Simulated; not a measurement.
# ZnRe: the cost of one run

Computed with an electronic-structure code (DFT PBEsol, scalar-relativistic, plane waves, PAW, unless a step's input says otherwise).

### 1 The structure to begin with

It takes space group P-6m2 (No. 187, hexagonal). Conventional cell: a = 2.748 Å, b = 2.748 Å, c = 4.494 Å, α = 90.00°, β = 90.00°, γ = 120.00°. Zn (site symmetry -6m2) has 6 Zn at 2.75 Å and 6 Re at 2.75 Å as nearest neighbours. Re (site symmetry -6m2) has 6 Re at 2.75 Å and 6 Zn at 2.75 Å as nearest neighbours.

As a file:

```cif
data_structure
_symmetry_space_group_name_H-M 'P-6m2'
_symmetry_Int_Tables_number 187
_cell_length_a 2.7482
_cell_length_b 2.7482
_cell_length_c 4.4941
_cell_angle_alpha 90.000
_cell_angle_beta 90.000
_cell_angle_gamma 120.000
_cell_volume 29.39
loop_
_atom_site_label
_atom_site_type_symbol
_atom_site_symmetry_multiplicity
_atom_site_Wyckoff_symbol
_atom_site_fract_x
_atom_site_fract_y
_atom_site_fract_z
_atom_site_occupancy
Zn1 Zn 1 a 0.00000 0.00000 0.00000 1
Re1 Re 1 d 0.33333 0.66667 0.50000 1
```

The structure comes from the Materials Project (structure only).

### 2 A change within a subgroup

The change: strain xx, yy, zz, yz, xz, xy = +3.1, +4.8, +4.4, +0.0, +0.2, +0.0 %; atoms moved by 0.25 Å root mean square, at most 0.25 Å.

The input, input.yaml:

```yaml
crystal:
  lattice:
    - [2.8336054876, 0.0, 0.0045895246]
    - [-1.4168027438, 2.4937207859, -0.0022947623]
    - [0.0075050902, 0.0, 4.6934227678]
  atoms:
    - { symbol: Zn, position: [-0.0525204148, -0.1050408295, 0.0] }
    - { symbol: Re, position: [0.3858537448, 0.7717074995, 0.5] }
basis:
  ecutwfc: 420
kpoints:
  mp_grid: { grid: [14, 14, 8] }
hamiltonian:
  xc: pbesol
scf:
  occupations: { method: gaussian, width: 0.1 }
output:
  forces: true
  stress: true
  eigenvalues: true
```

Q: Estimate wall time and peak memory on 1 thread of an Arm CPU, shared host.

About 20 s, with a peak of 0.54 GiB.
